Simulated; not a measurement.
# ZnPdC4N4: from a guess to a relaxed structure, part 3 of 3

The task: take a trial cell of ZnPdC4N4 to zero force and stress.

DFT PBE, scalar-relativistic, plane waves, PAW.

### 6 The same system, input altered

input.yaml reads:

```yaml
crystal:
  lattice:
    - [7.319104732, 0.0, 0.0]
    - [0.0, 7.319104732, 0.0]
    - [0.0, 0.0, 4.7672854192]
  atoms:
    - { symbol: Zn, position: [0.5, 0.5, 0.0] }
    - { symbol: Pd, position: [0.0, 0.0, 0.0] }
    - { symbol: C, position: [0.1916488787, 0.8083511213, 0.0] }
    - { symbol: C, position: [0.8083511213, 0.1916488787, 0.0] }
    - { symbol: C, position: [0.1916488787, 0.1916488787, 0.0] }
    - { symbol: C, position: [0.8083511213, 0.8083511213, 0.0] }
    - { symbol: "N", position: [0.3041900277, 0.6958099723, 0.0] }
    - { symbol: "N", position: [0.6958099723, 0.3041900277, 0.0] }
    - { symbol: "N", position: [0.3041900277, 0.3041900277, 0.0] }
    - { symbol: "N", position: [0.6958099723, 0.6958099723, 0.0] }
basis:
  ecutwfc: "40 Ry/bohr"
kpoints:
  mp_grid: { grid: [4, 4, 6] }
hamiltonian:
  xc: pbe
scf:
  occupations: { method: gaussian, width: 0.02 }
  max_iter: 60
output:
  forces: true
  eigenvalues: true
  stress: true
```

Command:

```
$ dft run input.yaml --threads 1 --pin off --max-ram 2560MiB --backend cpu --events-out ev --progress --plain --runs-dir out
```

What it wrote:

```text
Error: YAML parse error: error: line 18 column 12: unknown unit factor `Ry/bohr`
  --> <input>:18:12
   |
16 |     - { symbol: "N", position: [0.6958099723, 0.6958099723, 0.0] }
17 | basis:
18 |   ecutwfc: "40 Ry/bohr"
   |            ^ unknown unit factor `Ry/bohr`
19 | kpoints:
20 |   mp_grid: { grid: [4, 4, 6] }
   |
```

Wall time 0.06 s (1 thread of Intel Xeon at 2.50GHz (Skylake/Cascade Lake), shared host); peak memory 0.025 GiB.

### 7 Why it ended so

Nothing was computed: the input was turned down at the start. The line that matters: «line 18 column 12: unknown unit factor `Ry/bohr`»

Look at the input: basis.ecutwfc is 40 Ry/bohr. A slip in the unit of the value.

What to do: set basis.ecutwfc to 420.

### 8 What came out

What follows sums up all 3 parts. Changes of volume or cell count from the first structure of part 1.

| quantity | value |
| --- | --- |
| symmetry at the end (tolerance 0.02 Å) | space group P4/mmm (No. 123) |
| conventional cell | a = 7.319 Å, b = 7.319 Å, c = 4.767 Å, α = 90.00°, β = 90.00°, γ = 90.00° |
| volume | 25.54 Å³/atom |
| energy over the elements (uncorrected; H, N, O, F and Cl as molecules) | +0.31 eV/atom |
| gap on the mesh | 3.06 eV |

**Reading.** The space group P4/mmm (No. 123) is kept, and the volume per atom grows by 32.3 % from the first guess. The formation energy is positive, so the separate elements lie lower. No finished test with a distortion of lower symmetry is shown, so the end may be a saddle point. Layers here are held mostly by dispersion, which this level lacks, so their spacing and the stiffness across them are unreliable there.
